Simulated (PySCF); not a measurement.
# C5H7NO2: a tour of settings

Which settings matter for C5H7NO2 (`NC(=O)[C@@H]1C=CCO1`)?

Programs: PySCF 2.14.0, with density-fitted response routines of our own. Each step states its level of theory. These are calculated values for one molecule in the gas phase, unless marked as measured. Atoms are numbered from 0 throughout.

## Step 1: The molecule as given

15 atoms, charge 0, multiplicity 1; geometry from: GFN2-xTB.

Bonds of the start (Å): N0–C1 1.34, C1–O2 1.21, C1–C3 1.54, C3–C4 1.50, C4–C5 1.32, C5–C6 1.50, C6–O7 1.42, O7–C3 1.42, N0–H8 1.01, N0–H9 1.01, C3–H10 1.10, C4–H11 1.07, C5–H12 1.07, C6–H13 1.10, C6–H14 1.10.

## Step 2: J couplings: OLYP/6-311G**

Job settings and geometry (Å):

```
{"job": {"kind": "j", "xc": "OLYP", "basis": "6-311G**", "scf": {"aux": "def2-qzvpp-jkfit", "guess": "atom"}}, "charge": 0, "multiplicity": 1}
N      2.164885     0.517478     0.081272
C      1.461556    -0.126808    -0.863876
O      1.768152    -0.183930    -2.031912
C      0.183007    -0.796597    -0.316944
C     -1.034773    -0.231814    -0.984560
C     -1.809520     0.338117    -0.079460
C     -1.198834     0.184602     1.278876
O     -0.004883    -0.561076     1.073855
H      1.859245     0.454406     1.038783
H      3.041220     0.952589    -0.150728
H      0.286573    -1.876854    -0.495985
H     -1.167026    -0.295238    -2.046578
H     -2.745109     0.841662    -0.228051
H     -1.849949    -0.365767     1.970611
H     -0.958959     1.157220     1.732784
```

With the program's defaults for keys left out, this is: OLYP/6-311G** indirect spin-spin coupling, non-relativistic, gas phase.

The run is started by

```bash
$ OMP_NUM_THREADS=1 python probes_run.py task.json out
```

The driver reads the jobs from task.json and runs them one after another.

Output:

```text
final grid: 127056 points
cycle   1  E = -399.3941481647  dE =  2.293e+00  |g| = 1.508e+00  |ddm| = 3.459e+00
cycle   2  E = -398.2808411429  dE =  1.113e+00  |g| = 2.589e+00  |ddm| = 5.125e+00
cycle   3  E = -399.7407696464  dE = -1.460e+00  |g| = 8.454e-01  |ddm| = 4.529e+00
cycle   4  E = -399.8882816268  dE = -1.475e-01  |g| = 2.106e-01  |ddm| = 7.697e-01
cycle   5  E = -399.8952412850  dE = -6.960e-03  |g| = 9.126e-02  |ddm| = 1.673e-01
cycle   6  E = -399.8966339716  dE = -1.393e-03  |g| = 3.967e-02  |ddm| = 8.761e-02
cycle   7  E = -399.8969658432  dE = -3.319e-04  |g| = 1.371e-02  |ddm| = 4.035e-02
cycle   8  E = -399.8970072907  dE = -4.145e-05  |g| = 5.346e-03  |ddm| = 1.293e-02
cycle   9  E = -399.8970138234  dE = -6.533e-06  |g| = 1.631e-03  |ddm| = 4.757e-03
cycle  10  E = -399.8970143445  dE = -5.212e-07  |g| = 4.584e-04  |ddm| = 1.392e-03
cycle  11  E = -399.8970143755  dE = -3.096e-08  |g| = 1.937e-04  |ddm| = 4.837e-04
cycle  12  E = -399.8970143841  dE = -8.575e-09  |g| = 3.768e-05  |ddm| = 2.073e-04
cycle  13  E = -399.8970143841  dE =  1.739e-11  |g| = 3.843e-05  |ddm| = 5.507e-05
cycle  14  E = -399.8970143844  dE = -3.369e-10  |g| = 2.773e-06  |ddm| = 3.000e-05
converged SCF energy = -399.8970143844

Indirect spin-spin couplings (Hz)
  i      j    bonds     total        FC       PSO       DSO        SD
  0 N    1 C    1    -17.195   -20.070     3.130    -0.129    -0.125
  0 N    2 O    2     -1.423     0.183    -2.342    -0.021     0.756
  0 N    3 C    2     -8.969    -9.074     0.078    -0.017     0.044
  0 N    4 C    3      0.326     0.314    -0.030     0.014     0.027
  0 N    5 C    4     -0.322    -0.306    -0.016     0.015    -0.014
  0 N    7 O    3      0.122     0.214    -0.092     0.015    -0.014
  0 N    8 H    1    -82.766   -80.224    -1.806    -0.406    -0.330
  0 N    9 H    1    -83.313   -80.404    -2.176    -0.365    -0.367
  0 N   10 H    3      0.261     0.239    -0.101     0.121     0.001
  1 C    2 O    1     34.596    23.371    11.348    -0.122         -
  1 C    3 C    1     48.543    49.284    -1.128     0.387         -
  1 C    4 C    2     -2.259    -2.135    -0.223     0.100         -
  1 C    5 C    3      2.209     2.169     0.051    -0.010         -
  1 C    6 C    3     -0.097    -0.095     0.019    -0.021         -
  1 C    7 O    2     -2.437    -2.535     0.140    -0.041         -
  1 C    8 H    2      2.850     4.065    -0.896    -0.320         -
  1 C    9 H    2      0.091     1.285    -0.723    -0.471         -
  1 C   10 H    2     -3.392    -3.485    -0.191     0.284         -
  1 C   11 H    3      0.776     0.832    -0.172     0.117         -
  1 C   12 H    4     -1.456    -1.440     0.217    -0.233         -
  1 C   13 H    4      5.578     5.626     0.267    -0.315         -
  1 C   14 H    4      3.446     3.460     0.022    -0.036         -
  2 O    3 C    2     -0.630    -1.728     1.094     0.004         -
  2 O    4 C    3     -0.281    -0.333     0.062    -0.010         -
  2 O    8 H    3     -0.372    -1.852     1.042     0.438         -
  2 O    9 H    3      1.079    -0.494     1.475     0.097         -
  2 O   10 H    3      0.042    -0.062     0.060     0.044         -
  2 O   11 H    4     -0.282    -0.311     0.121    -0.092         -
  3 C    4 C    1     36.062    37.557    -1.809     0.314         -
  3 C    5 C    2      3.900     4.025    -0.161     0.035         -
  3 C    6 C    2      0.650     1.073    -0.434     0.011         -
  3 C    7 O    1     29.598    29.704     0.066    -0.172         -
  3 C    8 H    3     -0.038    -0.027    -0.255     0.244         -
  3 C    9 H    3      5.542     5.676     0.404    -0.538         -
  3 C   10 H    1    140.372   139.274    -0.263     1.361         -
  3 C   11 H    2      9.317     9.474    -0.071    -0.086         -
  3 C   12 H    3      8.472     8.574     0.368    -0.470         -
  3 C   13 H    3      1.251     1.407     0.221    -0.377         -
  3 C   14 H    3      0.189     0.359     0.163    -0.333         -
  4 C    5 C    1     75.473    83.324    -8.087     0.237         -
  4 C    6 C    2      2.531     2.703    -0.186     0.013         -
  4 C    7 O    2      1.542     1.211     0.341    -0.010         -
  4 C    9 H    4     -0.297    -0.236     0.301    -0.362         -
  4 C   10 H    2     -4.857    -4.736    -0.133     0.012         -
  4 C   11 H    1    161.467   160.471     0.005     0.990         -
  4 C   12 H    2      3.611     5.098    -0.989    -0.498         -
  4 C   13 H    3      3.998     4.231     0.147    -0.379         -
  4 C   14 H    3      4.191     4.426     0.124    -0.359         -
  5 C    6 C    1     34.953    36.363    -1.668     0.258         -
  5 C    7 O    2      1.424     1.049     0.382    -0.007         -
  5 C    9 H    5      0.266     0.328     0.259    -0.320         -
  5 C   10 H    3      4.256     4.490     0.133    -0.367         -
  5 C   11 H    2      4.161     5.548    -0.882    -0.505         -
  5 C   12 H    1    154.739   153.560     0.268     0.911         -
  5 C   13 H    2     -4.319    -4.177    -0.044    -0.098         -
  5 C   14 H    2     -4.076    -3.946    -0.054    -0.076         -
  6 C    7 O    1     27.229    27.832    -0.457    -0.146         -
  6 C   10 H    3      1.441     1.611     0.246    -0.416         -
  6 C   11 H    3      8.920     9.033     0.406    -0.520         -
  6 C   12 H    2     12.057    12.272     0.026    -0.241         -
  6 C   13 H    1    133.965   132.934     0.002     1.030         -
  6 C   14 H    1    131.149   130.077     0.021     1.050         -
  7 O    8 H    4      1.481     1.374     0.554    -0.446         -
  7 O    9 H    4     -1.046    -1.045    -0.221     0.220         -
  7 O   10 H    2    -10.215    -9.839    -0.383     0.007         -
  7 O   11 H    3     -1.277    -1.348    -0.210     0.281         -
  7 O   12 H    3     -1.360    -1.429    -0.216     0.286         -
  7 O   13 H    2     -9.046    -8.585    -0.506     0.045         -
  7 O   14 H    2     -6.834    -6.370    -0.511     0.047         -
  8 H    9 H    2      5.289     5.321     5.623    -5.655         -
  8 H   10 H    4     -0.372    -0.167     0.782    -0.987         -
  8 H   11 H    5     -0.239     0.017     1.180    -1.436         -
  8 H   12 H    6     -0.212    -0.026     0.779    -0.965         -
  8 H   14 H    6      0.256     0.040    -1.302     1.517         -
  9 H   10 H    4     -0.643    -0.319     1.701    -2.025         -
  9 H   11 H    5     -0.161     0.072     1.128    -1.362         -
  9 H   12 H    6     -0.280    -0.070     1.000    -1.209         -
  9 H   13 H    6     -0.167     0.082     1.242    -1.492         -
 10 H   11 H    3      2.063     2.081     0.469    -0.487         -
 10 H   12 H    4     -3.159    -2.812     1.521    -1.868         -
 10 H   13 H    4      4.090     4.334     0.859    -1.103         -
 10 H   14 H    4      7.218     7.603     1.880    -2.265         -
 11 H   12 H    3      5.276     5.687     0.695    -1.105         -
 11 H   13 H    4     -3.075    -2.716     1.546    -1.905         -
 11 H   14 H    4     -3.154    -2.798     1.520    -1.876         -
 12 H   13 H    3      1.782     1.900     0.703    -0.821         -
 12 H   14 H    3      1.685     1.802     0.708    -0.826         -
 13 H   14 H    2    -12.501   -12.336     1.827    -1.992         -
```

Wall time 36 s (1 thread of Intel Xeon Platinum 8488C, shared host); peak memory 0.56 GiB.

This basis has no tight s functions, so the Fermi-contact terms are rough.

A choice of the couplings up to four bonds, sorted by the number of bonds; isotopes 13C, 1H, 15N, 17O:

```
   pair  bonds  J (Hz)  Fermi contact (Hz)  dihedral (°)
 C4–H11      1   161.5               160.5             –
 C5–H12      1   154.7               153.6             –
 C3–H10      1   140.4               139.3             –
 C6–H13      1   134.0               132.9             –
 C6–H14      1   131.1               130.1             –
  N0–H9      1   -83.3               -80.4             –
  N0–H8      1   -82.8               -80.2             –
  C4–C5      1    75.5                83.3             –
  C1–C3      1    48.5                49.3             –
H13–H14      2   -12.5               -12.3             –
 C6–H12      2    12.1                12.3             –
 O7–H10      2   -10.2                -9.8             –
 C3–H11      2     9.3                 9.5             –
 O7–H13      2    -9.0                -8.6             –
  N0–C3      2    -9.0                -9.1             –
 O7–H14      2    -6.8                -6.4             –
  H8–H9      2     5.3                 5.3             –
 C4–H10      2    -4.9                -4.7             –
 C6–H11      3     8.9                 9.0          -179
 C3–H12      3     8.5                 8.6           179
  C3–H9      3     5.5                 5.7           177
H11–H12      3     5.3                 5.7             1
 C5–H10      3     4.3                 4.5           122
 C4–H14      3     4.2                 4.4           118
 C4–H13      3     4.0                 4.2          -120
  C1–C5      3     2.2                 2.2          -119
H10–H11      3     2.1                 2.1           -60
H10–H14      4     7.2                 7.6             –
 C1–H13      4     5.6                 5.6             –
H10–H13      4     4.1                 4.3             –
 C1–H14      4     3.4                 3.5             –
H10–H12      4    -3.2                -2.8             –
H11–H14      4    -3.2                -2.8             –
H11–H13      4    -3.1                -2.7             –
  O7–H8      4     1.5                 1.4             –
 C1–H12      4    -1.5                -1.4             –
```

The spin-dipole term was solved for some atoms only; pairs without it lack that part.

The response was solved for the nuclei of C, H, N alone, so couplings that need other nuclei can be missing.

Quadrupole couplings from the field gradients of the same density:

```
atom  isotope  eQq/h (MHz)     η
  O7      17O         11.8  0.99
  O2      17O        8.700  0.12
  N0      14N       -4.250  0.15
```

## Step 3: NMR shieldings: B97-2/def2-SVP

Settings changed since step 2:

```diff
@@ -1,2 +1,2 @@
-{"job": {"kind": "j", "xc": "OLYP", "basis": "6-311G**", "scf": {"aux": "def2-qzvpp-jkfit", "guess": "atom"}}, "charge": 0, "multiplicity": 1}
+{"job": {"kind": "nmr", "xc": "B97-2", "basis": "def2-SVP", "pop": false}, "charge": 0, "multiplicity": 1}
 N      2.164885     0.517478     0.081272
```

Method: GIAO B97-2/def2-SVP NMR shielding, non-relativistic, gas phase.

Output:

```text
coarse grid: 13008 points
cycle   1  E = -399.2512755621  dE =  1.408e+00  |g| = 9.624e-01  |ddm| = 4.227e+00
cycle   2  E = -398.6979340109  dE =  5.533e-01  |g| = 1.905e+00  |ddm| = 3.333e+00
cycle   3  E = -399.4212344865  dE = -7.233e-01  |g| = 2.771e-01  |ddm| = 2.567e+00
cycle   4  E = -399.4358555773  dE = -1.462e-02  |g| = 1.038e-01  |ddm| = 3.449e-01
cycle   5  E = -399.4377943715  dE = -1.939e-03  |g| = 2.656e-02  |ddm| = 1.030e-01
cycle   6  E = -399.4379530739  dE = -1.587e-04  |g| = 5.788e-03  |ddm| = 3.380e-02
cycle   7  E = -399.4379593825  dE = -6.309e-06  |g| = 2.026e-03  |ddm| = 7.893e-03
final grid: 127056 points
cycle   8  E = -399.4976443438  dE = -3.256e-05  |g| = 9.225e-03  |ddm| = 3.581e-02
cycle   9  E = -399.4976096674  dE =  3.468e-05  |g| = 1.610e-02  |ddm| = 2.221e-02
cycle  10  E = -399.4976604633  dE = -5.080e-05  |g| = 1.755e-03  |ddm| = 1.513e-02
cycle  11  E = -399.4976610617  dE = -5.984e-07  |g| = 3.140e-04  |ddm| = 1.786e-03
cycle  12  E = -399.4976610780  dE = -1.624e-08  |g| = 1.247e-04  |ddm| = 4.865e-04
cycle  13  E = -399.4976610814  dE = -3.383e-09  |g| = 4.159e-05  |ddm| = 1.816e-04
cycle  14  E = -399.4976610817  dE = -3.921e-10  |g| = 1.227e-05  |ddm| = 4.773e-05
converged SCF energy = -399.4976610817

GIAO shielding tensors (ppm)
atom      isotropic    diamagn.    paramagn.     s11        s22        s33       span
  0 N      172.782     316.829    -144.047     81.099    197.311    239.936    158.836
  1 C       34.043     254.611    -220.568    -45.195     43.097    104.227    149.422
  2 O       -8.480     393.699    -402.178   -273.607   -124.928    373.096    646.704
  3 C      107.174     253.854    -146.680     71.518    106.203    143.801     72.282
  4 C       68.767     252.744    -183.977    -27.226     82.102    151.424    178.650
  5 C       73.735     253.946    -180.211    -20.466     86.897    154.776    175.242
  6 C      119.683     246.616    -126.933     78.821    113.091    167.137     88.316
  7 O      296.281     400.163    -103.882    230.541    302.839    355.463    124.922
  8 H       25.722      34.092      -8.370     18.558     28.942     29.666     11.108
  9 H       27.850      29.343      -1.493     23.053     24.410     36.086     13.033
 10 H       26.846      30.413      -3.567     23.515     26.156     30.867      7.353
 11 H       25.929      32.459      -6.530     23.844     25.896     28.047      4.203
 12 H       26.338      31.354      -5.016     25.016     25.617     28.381      3.365
 13 H       27.055      28.498      -1.443     22.983     25.494     32.689      9.707
 14 H       27.117      30.892      -3.774     22.918     26.046     32.388      9.470
```

Wall time 22 s (1 thread of Intel Xeon Platinum 8488C, shared host); peak memory 0.72 GiB.

Shifts follow as δ = σ(reference) − σ, with reference shieldings (ppm) from runs at the same level and on the same kind of geometry: ¹H TMS 31.92, ¹³C TMS 195.2, ¹⁵N NH3 269.2, ¹⁷O H2O 341.6. The references are single molecules in the gas phase, so shifts against H2O, NH3, PH3, H3PO4 or CFCl3 are not on the usual liquid scales and can be off by tens of ppm.

```
atoms                                         environment  σ (ppm)  δ (ppm)
   C1                               amide carbonyl carbon     34.0    161.1
   C4                                           alkene CH     68.8    126.4
   C5                                           alkene CH     73.7    121.4
   C3                 sp3 CH bonded to O, α to a carbonyl    107.2     88.0
   C6                         allylic sp3 CH2 bonded to O    119.7     75.5
   H8                  hydrogen on an amide-type nitrogen    25.72     6.20
  H11                            hydrogen on an alkene CH    25.93     5.99
  H12                            hydrogen on an alkene CH    26.34     5.59
  H10  hydrogen on an sp3 CH bonded to O, α to a carbonyl    26.85     5.08
  H13          hydrogen on an allylic sp3 CH2 bonded to O    27.06     4.87
  H14          hydrogen on an allylic sp3 CH2 bonded to O    27.12     4.81
   H9                  hydrogen on an amide-type nitrogen    27.85     4.07
   N0                                 amide-type nitrogen    172.8     96.4
   O2                          amide-type carbonyl oxygen     -8.5    350.0
   O7                                        ether oxygen    296.3     45.3
```

Ring of atoms C3, C4, C5, C6, O7: NICS(0) -4.8, NICS(1) -2.8, NICS(1)zz -4.7 ppm (means of both faces). The ring holds saturated atoms, so no π current runs round it: these values come from its σ bonds, any local π bonds and neighbouring rings, and say nothing of aromaticity.

Orbitals, density, ELF and potential are computed afterwards from the orbital file.

Frontier orbitals at B97-2/def2-SVP, with the share of their density that lies nearest to each atom:

```
orbital  energy (eV)                                          lies on
   HOMO        -6.35      O2 39 %; O7 15 %; C1, C3, C5 about 7 % each
   LUMO         0.08  C4, C5 about 30 % each; H11, H12 about 8 % each
```

ELF in a plane through or near 7 of the atoms.

Ten even steps from '0' (0.00) to '9' (1.00):
```
0000000000000000000000000000
0000000000000000000000000000
0000000000000000000000000000
0000000000000489820000000000
0000001234200899960000000000
0000025788710899960000000000
0000048858710689841100000000
0000158826620555186554100000
0000035676353674773686300000
0000000153265322422564100000
0000023578721100599720000000
0000489855620222434410000000
0000388758960222766420000000
0000022269980002998400000000
0000000037860001896200000000
0000000000100000342000000000
0000000000000000000000000000
0000000000000000000000000000
0000000000000000000000000000
0000000000000000000000000000
```
The map spans 11.1 Å across and 9.7 Å up, centred on the molecule. Atoms in the plane (x, y in Å): N0 (-2.1, -0.8), C1 (-1.6, 0.5), O2 (-2.2, 1.5), C4 (0.7, 1.2), C5 (1.7, 0.4), H8 (-1.5, -1.6), H11 (0.6, 2.3).

On the surface of density 0.002 e/bohr³ the electrostatic potential runs from -2.04 V near O2 to 1.71 V near H9.

(Continued in part 2 of 2.)
